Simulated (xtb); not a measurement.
# GFN2-xTB run of C3H7AsGe (SMILES C#[C][GeH2][CH2][AsH2])

We compute a structure relaxation of C3H7AsGe. 

Program for the calculation: xtb 6.7.1.

5 further runs of the same task are left out: 5 set aside as unsound or not needed.

### Step 1. Starting point

The species is C3H7AsGe (12 atoms), meant as a singlet with charge 0. SMILES: `C#[C][GeH2][CH2][AsH2]`. All atoms were displaced at random from a relaxed shape. The run starts from this shape.

Bond lengths: C1–C2 1.143 Å, C2–Ge3 1.928 Å, Ge3–C4 2.032 Å, C4–As5 1.913 Å, C1–H6 1.029 Å, Ge3–H7 1.455 Å, Ge3–H8 1.548 Å, C4–H9 1.062 Å, C4–H10 1.131 Å, As5–H11 1.444 Å, As5–H12 1.602 Å. Some angles: C1–C2–Ge3 177.8°, C2–Ge3–C4 105.2°, Ge3–C4–As5 114.3°, C2–C1–H6 176.3°, C2–Ge3–H7 109.5°, C2–Ge3–H8 115.8°, C4–Ge3–H7 108.9°, C4–Ge3–H8 107.7°, Ge3–C4–H9 113.0°, Ge3–C4–H10 111.6°.

### Step 2. A structure relaxation at GFN2-xTB

The input, struc.xyz:

```xyz
12

C     -2.26872     1.01169     1.32288
C     -1.49893     0.19468     1.10509
Ge    -0.25001    -1.21522     0.69265
C      0.84356    -0.51707    -0.87176
As     1.82206     1.08254    -0.49506
H     -2.94976     1.73743     1.58268
H      0.63379    -1.42938     1.82867
H     -0.87459    -2.56525     0.26403
H      0.28795    -0.46270    -1.77550
H      1.60760    -1.27580    -1.21794
H      0.61398     1.87361    -0.49444
H      2.10770     1.55881    -1.99780
```

Launch:

```bash
$ xtb --opt lax --gfn 2 --uhf 0 -- struc.xyz > run.log
```

Output:

```text
* xtb version 6.7.1
[...]
          :  # basis functions                  39          :
[...]
          :  # electrons                        28          :
[...]
          :  Hamiltonian                  GFN2-xTB          :
[...]
          :  net charge                          0          :
          :  unpaired electrons                  0          :
[...]
   *** convergence criteria satisfied after 13 iterations ***
[...]
   *** GEOMETRY OPTIMIZATION CONVERGED AFTER 8 ITERATIONS ***
[...]
   *** convergence criteria satisfied after 3 iterations ***
[...]
         ::                     SUMMARY                     ::
         :::::::::::::::::::::::::::::::::::::::::::::::::::::
         :: total energy             -14.173523366759 Eh    ::
         :: gradient norm              0.001518929091 Eh/a0 ::
         :: HOMO-LUMO gap              5.506425077995 eV    ::
         ::.................................................::
         :: SCC energy               -14.383677746469 Eh    ::
         :: -> isotropic ES           -0.000343338767 Eh    ::
         :: -> anisotropic ES          0.000509672271 Eh    ::
         :: -> anisotropic XC          0.011186409042 Eh    ::
         :: -> dispersion             -0.008632722791 Eh    ::
         :: repulsion energy           0.210154379710 Eh    ::
         :: add. restraining           0.000000000000 Eh    ::
         :: total charge              -0.000000000000 e     ::
         :::::::::::::::::::::::::::::::::::::::::::::::::::::
[...]
        14        2.0000           -0.3973366             -10.8121 (HOMO)
        15                         -0.1949792              -5.3057 (LUMO)
[...]
     #   Z          covCN         q      C6AA      α(0)
     1   6 C        1.911    -0.078    33.250     9.312
     2   6 C        1.877    -0.066    32.922     9.267
     3  32 Ge       3.806     0.137   168.880    23.323
     4   6 C        3.652    -0.128    23.310     6.933
     5  33 As       3.008     0.106   211.144    26.628
     6   1 H        0.928     0.079     1.985     2.203
     7   1 H        0.937    -0.022     3.459     2.908
     8   1 H        0.936    -0.025     3.528     2.937
     9   1 H        0.925     0.038     2.469     2.457
    10   1 H        0.925     0.031     2.568     2.506
    11   1 H        0.972    -0.034     3.702     3.007
    12   1 H        0.970    -0.039     3.826     3.057
[...]
molecular dipole:
                 x           y           z       tot (Debye)
 q only:        0.121      -0.017       0.075
   full:       -0.158      -0.172      -0.320       1.008
molecular quadrupole (traceless):
[...]
          | TOTAL ENERGY              -14.173523366759 Eh   |
          | GRADIENT NORM               0.001518929091 Eh/α |
          | HOMO-LUMO GAP               5.506425077995 eV   |
           -------------------------------------------------
[...]
```

Standard error:

```text
normal termination of xtb
```

It also wrote xtbopt.xyz:

```text
12
 energy: -14.173523366759 gnorm: 0.001518929091 xtb: 6.7.1
C           -2.26821846703443        0.98688353734323        1.32185565181264
C           -1.47003782685255        0.11787642540852        1.08776877734149
Ge          -0.18521895013768       -1.19791331710945        0.62032151792712
C            0.88093996900014       -0.56219914365404       -0.91265089902034
As           1.83631110537894        1.12458002428907       -0.49059944580186
H           -2.96726079903494        1.73556053521508        1.56834628567687
H            0.66147194046582       -1.44385189685502        1.83849008270175
H           -0.93201199100072       -2.46659076295658        0.29621529236161
H            0.23276349429150       -0.43097333019456       -1.78066293048426
H            1.62242758045429       -1.32438438058962       -1.16623005420792
H            0.59361717473845        1.96617447534262       -0.49922768130811
H            2.06984676973119        1.48817783376076       -1.94012659699900
```

It took 0.27 s on 1 thread of Intel Xeon at 2.50GHz (Skylake/Cascade Lake), shared host.

Step by step:

```
step  energy from the first frame kept (eV)
   0                                 0.0000
   1                                -0.5141
   2                                -0.5613
   3                                -0.5601
   4                                -0.5680
   5                                -0.5689
   6                                -0.5700
   7                                -0.5702
```

After the run. Bond lengths: C1–C2 1.203 Å, C2–Ge3 1.898 Å, Ge3–C4 1.973 Å, C4–As5 1.984 Å, C1–H6 1.054 Å, Ge3–H7 1.504 Å, Ge3–H8 1.507 Å, C4–H9 1.091 Å, C4–H10 1.093 Å, As5–H11 1.501 Å, As5–H12 1.513 Å. Some angles: C1–C2–Ge3 176.5°, C2–Ge3–C4 109.5°, Ge3–C4–As5 111.7°, C2–C1–H6 177.6°, C2–Ge3–H7 107.2°, C2–Ge3–H8 107.5°, C4–Ge3–H7 112.2°, C4–Ge3–H8 111.8°, Ge3–C4–H9 109.6°, Ge3–C4–H10 108.8°.

### Step 3. What came out

At GFN2-xTB:

| quantity | value |
| --- | --- |
| total energy at the end | -14.17352 Eh |
| dipole moment | 1.01 D |
| HOMO energy | -10.81 eV |
| LUMO energy | -5.31 eV |
| HOMO–LUMO gap | 5.51 eV |
| dispersion energy | -22.67 kJ/mol |
| mean polarisability (D4 model) | 94.5 bohr³ |

What this shows: At the final geometry: Bond lengths: C1–C2 1.203 Å, C2–Ge3 1.898 Å, Ge3–C4 1.973 Å, C4–As5 1.984 Å, C1–H6 1.054 Å, Ge3–H7 1.504 Å, Ge3–H8 1.507 Å, C4–H9 1.091 Å, C4–H10 1.093 Å, As5–H11 1.501 Å, As5–H12 1.513 Å. Some angles: C1–C2–Ge3 176.5°, C2–Ge3–C4 109.5°, Ge3–C4–As5 111.7°, C2–C1–H6 177.6°, C2–Ge3–H7 107.2°, C2–Ge3–H8 107.5°, C4–Ge3–H7 112.2°, C4–Ge3–H8 111.8°, Ge3–C4–H9 109.6°, Ge3–C4–H10 108.8°. The optimisation took 8 steps and changed the energy by -0.570 eV. Mulliken charges run from -0.13 on C4 to +0.14 on Ge3.
